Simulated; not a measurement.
Working through a rigid scan of one bond angle of CH₄ClNSi, SMILES C=N[SiH2]Cl

With the Python package of the program (0.2.0).

Typed at the interpreter:
```pycon
>>> from dataclasses import dataclass
>>> import dft
>>> from ase import Atoms
>>> @dataclass(frozen=True)
... class Settings:
...     basis_set: str = "def2-SVP"
...     xc: str = "r2scan0"
...     fmax: float = 0.02
...
>>> opts = Settings()
>>> atoms = Atoms(["C", "N", "Si", "Cl", "H", "H", "H", "H"], positions=[
...     (-0.2768, 1.3874, -0.056),
...     (-0.0591, 0.542, 0.8235),
...     (0.3065, -1.041, 0.223),
...     (-1.1869, -1.8474, -0.7457),
...     (-0.3213, 1.2568, -1.1791),
...     (-0.5838, 2.4703, 0.2551),
...     (1.4721, -0.9168, -0.7385),
...     (0.7414, -1.9085, 1.362),
... ])
>>> first = (
...     dft.Crystal.molecule_from_ase(atoms).calculation()
...     .basis(gaussian=opts.basis_set)
...     .functional(opts.xc)
...     .relax(force_tolerance=opts.fmax, max_steps=80)
... )
>>> atoms.positions = first.run(threads=1, backend="cpu").report["positions_ang"]
>>> rows = []
>>> for angle in [90, 100, 110, 120, 135, 150, 165, 179]:
...     bent = atoms.copy()
...     bent.set_angle(0, 1, 2, angle, indices=[2, 3, 6, 7])
...     calculation = (
...         dft.Crystal.molecule_from_ase(bent).calculation()
...         .basis(gaussian=opts.basis_set)
...         .functional(opts.xc)
...     )
...     rows.append((angle, calculation.run(threads=1, backend="cpu").report["free_energy_ev"]))
...
>>> floor = min(e for _, e in rows)
>>> for angle, e in rows:
...     print(f"angle C0-N1-Si2 = {angle:3d} deg   {1000 * (e - floor):9.1f} meV")
...
angle C0-N1-Si2 =  90 deg      2676.0 meV
angle C0-N1-Si2 = 100 deg       999.0 meV
angle C0-N1-Si2 = 110 deg       275.9 meV
angle C0-N1-Si2 = 120 deg        25.4 meV
angle C0-N1-Si2 = 135 deg         0.0 meV
angle C0-N1-Si2 = 150 deg       108.3 meV
angle C0-N1-Si2 = 165 deg       228.9 meV
angle C0-N1-Si2 = 179 deg       304.7 meV
```

The scan is rigid, and the energies are electronic, in a modest basis. The zero is the lowest point of the grid, which needn't be the minimum. Timing: 120 s on 1 thread of Arm Neoverse V2, on a shared host, peak memory 0.25 GiB.
